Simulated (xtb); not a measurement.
# C4H7B (SMILES BC1=CC1C) at GFN1-xTB

What is the vertical ionisation energy of C4H7B at GFN1-xTB? 

Program for the calculation: xtb 6.7.1.

9 further runs of the same task are left out: 9 set aside as unsound or not needed.

### 1 The molecule

The species is C4H7B (12 atoms), meant as a singlet with charge 0. As SMILES, `BC1=CC1C`. The coordinates come from a GFN2-xTB relaxation.

Bond lengths: B1–C2 1.495 Å, C2–C3 1.315 Å, C2–C4 1.545 Å, C3–C4 1.472 Å, C4–C5 1.511 Å, B1–H6 1.170 Å, B1–H7 1.170 Å, C3–H8 1.063 Å, C4–H9 1.088 Å, C5–H10 1.090 Å, C5–H11 1.088 Å, C5–H12 1.089 Å. Some angles: B1–C2–C3 158.1°, B1–C2–C4 140.5°, C3–C2–C4 61.3°, C2–C3–C4 67.1°, C2–C4–C3 51.6°, C2–C4–C5 121.6°, C3–C4–C5 121.8°, C2–B1–H6 119.3°, C2–B1–H7 120.5°, C2–C3–H8 146.8°.

### 2 Energy and gradient at GFN1-xTB

Contents of start.xyz:

```xyz
12
start
B     -1.95355     0.98957     0.07182
C     -0.86986     0.03622     0.45954
C     -0.32226    -1.07470     0.90018
C      0.67127    -0.07316     0.47945
C      1.47095    -0.23199    -0.79253
H     -1.99933     1.38829    -1.02721
H     -2.73239     1.35607     0.86408
H     -0.46242    -2.09923     1.14493
H      1.17147     0.52480     1.23803
H      2.40811    -0.75028    -0.59041
H      0.90944    -0.80604    -1.52663
H      1.70857     0.74045    -1.22124
```

Launch:

```console
$ xtb start.xyz --grad --gfn 1 > start.out 2> xtb.err
```

The program printed:

```text
* xtb version 6.7.1
[...]
          :  # basis functions                  34          :
[...]
          :  # electrons                        26          :
[...]
          :  Hamiltonian                  GFN1-xTB          :
[...]
          :  net charge                          0          :
          :  unpaired electrons                  0          :
[...]
   *** convergence criteria satisfied after 9 iterations ***
[...]
         ::                     SUMMARY                     ::
         :::::::::::::::::::::::::::::::::::::::::::::::::::::
         :: total energy             -13.512905291813 Eh    ::
         :: gradient norm              0.016914563754 Eh/a0 ::
         :: HOMO-LUMO gap              3.371864475246 eV    ::
         ::.................................................::
         :: SCC energy               -13.745183787431 Eh    ::
         :: -> electrostatic           0.001596201187 Eh    ::
         :: repulsion energy           0.235944796738 Eh    ::
         :: dispersion energy         -0.003666301121 Eh    ::
         :: halogen bond corr.         0.000000000000 Eh    ::
         :: add. restraining           0.000000000000 Eh    ::
         :: total charge              -0.000000000000 e     ::
         :::::::::::::::::::::::::::::::::::::::::::::::::::::
[...]
        13        2.0000           -0.4171831             -11.3521 (HOMO)
        14                         -0.2932693              -7.9803 (LUMO)
[...]
     #   Z sym  total        # sym  WBO       # sym  WBO       # sym  WBO
 ---------------------------------------------------------------------------
     1   5 B    3.241 --     2 C    1.166     6 H    0.955     7 H    0.954
     2   6 C    3.916 --     3 C    1.835     1 B    1.166     4 C    0.848
     3   6 C    3.957 --     2 C    1.835     4 C    0.997     8 H    0.971
     4   6 C    3.928 --     5 C    1.011     3 C    0.997     9 H    0.971
                             2 C    0.848
     5   6 C    3.997 --     4 C    1.011    11 H    0.987    12 H    0.983
                            10 H    0.980
     6   1 H    1.000 --     1 B    0.955
     7   1 H    1.001 --     1 B    0.954
     8   1 H    0.999 --     3 C    0.971
     9   1 H    1.011 --     4 C    0.971
    10   1 H    1.007 --     5 C    0.980
    11   1 H    1.007 --     5 C    0.987
[...]
          | TOTAL ENERGY              -13.512905291813 Eh   |
          | GRADIENT NORM               0.016914563754 Eh/α |
          | HOMO-LUMO GAP               3.371864475246 eV   |
           -------------------------------------------------
[...]
```

Standard error:

```text
normal termination of xtb
```

It took 0.03 s on 1 thread of Intel Xeon 6975P-C (Granite Rapids), shared host.

### 3 The doublet cation

Contents of coord:

```
$coord
     -3.691674470763      1.870016281146      0.135720130271  b
     -1.643797166767      0.068445880234      0.868404743311  c
     -0.608983140922     -2.030888666135      1.701093662866  c
      1.268516455678     -0.138252363278      0.906029190452  c
      2.779692643018     -0.438397563652     -1.497664645550  c
     -3.778186132748      2.623487881557     -1.941145572477  h
     -5.163468765666      2.562600905821      1.632874549767  h
     -0.873847154549     -3.966969772598      2.163604131868  h
      2.213757463215      0.991728270204      2.339537634070  h
      4.550668377973     -1.417823716784     -1.115713201240  h
      1.718592526780     -1.523194845493     -2.884912593637  h
      3.228729364752      1.399247708979     -2.307809132438  h
$end
```

Launch:

```console
$ xtb --gfn 1 --grad --chrg 1 --uhf 1 -- coord | tee xtb.out
```

The program printed:

```text
* xtb version 6.7.1
[...]
          :  # basis functions                  34          :
[...]
          :  # electrons                        25          :
[...]
          :  Hamiltonian                  GFN1-xTB          :
[...]
          :  net charge                          1          :
          :  unpaired electrons                  1          :
[...]
   *** convergence criteria satisfied after 13 iterations ***
[...]
         ::                     SUMMARY                     ::
         :::::::::::::::::::::::::::::::::::::::::::::::::::::
         :: total energy             -12.981639391143 Eh    ::
         :: gradient norm              0.082868783190 Eh/a0 ::
         :: HOMO-LUMO gap              3.354466520443 eV    ::
         ::.................................................::
         :: SCC energy               -13.213917886755 Eh    ::
         :: -> electrostatic           0.110096384607 Eh    ::
         :: repulsion energy           0.235944796732 Eh    ::
         :: dispersion energy         -0.003666301121 Eh    ::
         :: halogen bond corr.         0.000000000000 Eh    ::
         :: add. restraining           0.000000000000 Eh    ::
         :: total charge               1.000000000000 e     ::
         :::::::::::::::::::::::::::::::::::::::::::::::::::::
[...]
        13        1.0048           -0.6434285             -17.5086 (HOMO)
        14                         -0.5201542             -14.1541 (LUMO)
[...]
     #   Z sym  total        # sym  WBO       # sym  WBO       # sym  WBO
 ---------------------------------------------------------------------------
     1   5 b    3.150 --     2 c    1.228     6 h    0.856     7 h    0.836
     2   6 c    3.817 --     3 c    1.528     1 b    1.228     4 c    0.877
     3   6 c    3.770 --     2 c    1.528     4 c    1.065     8 h    0.952
     4   6 c    3.904 --     3 c    1.065     5 c    0.923     9 h    0.900
                             2 c    0.877
     5   6 c    3.956 --    11 h    0.981    12 h    0.974    10 h    0.952
                             4 c    0.923
     6   1 h    0.991 --     1 b    0.856
     7   1 h    0.985 --     1 b    0.836
     8   1 h    0.980 --     3 c    0.952
     9   1 h    0.986 --     4 c    0.900
    10   1 h    0.991 --     5 c    0.952
    11   1 h    0.996 --     5 c    0.981
[...]
          | TOTAL ENERGY              -12.981639391143 Eh   |
          | GRADIENT NORM               0.082868783190 Eh/α |
          | HOMO-LUMO GAP               3.354466520443 eV   |
           -------------------------------------------------
[...]
```

Standard error:

```text
normal termination of xtb
```

Wall time 0.026 s (1 thread of Intel Xeon 6975P-C (Granite Rapids), shared host).

### 4 Outcome

At GFN1-xTB:

```
                                          quantity         value
                       singlet C4H7B: total energy  -13.51291 Eh
                      singlet C4H7B: dipole moment        0.89 D
                        singlet C4H7B: HOMO energy     -11.35 eV
                        singlet C4H7B: LUMO energy      -7.98 eV
                      singlet C4H7B: HOMO–LUMO gap       3.37 eV
                  singlet C4H7B: dispersion energy  -9.63 kJ/mol
           singlet C4H7B: largest force on an atom    0.506 eV/Å
                      doublet cation: total energy  -12.98164 Eh
       doublet cation: HOMO energy (partly filled)     -17.51 eV
                       doublet cation: LUMO energy     -14.15 eV
                 doublet cation: dispersion energy  -9.63 kJ/mol
          doublet cation: largest force on an atom    2.854 eV/Å
vertical ionisation energy (to the doublet cation)     14.456 eV
```

The vertical ionisation energy comes to 14.46 eV (333 kcal/mol). The largest force (singlet C4H7B) is 0.51 eV/Å: the shape isn't a stationary point for this species at this level. No empirical shift is applied, and without it xTB methods put this difference several eV too high. Mulliken charges (doublet cation) run from -0.06 on C5 to +0.28 on B1.
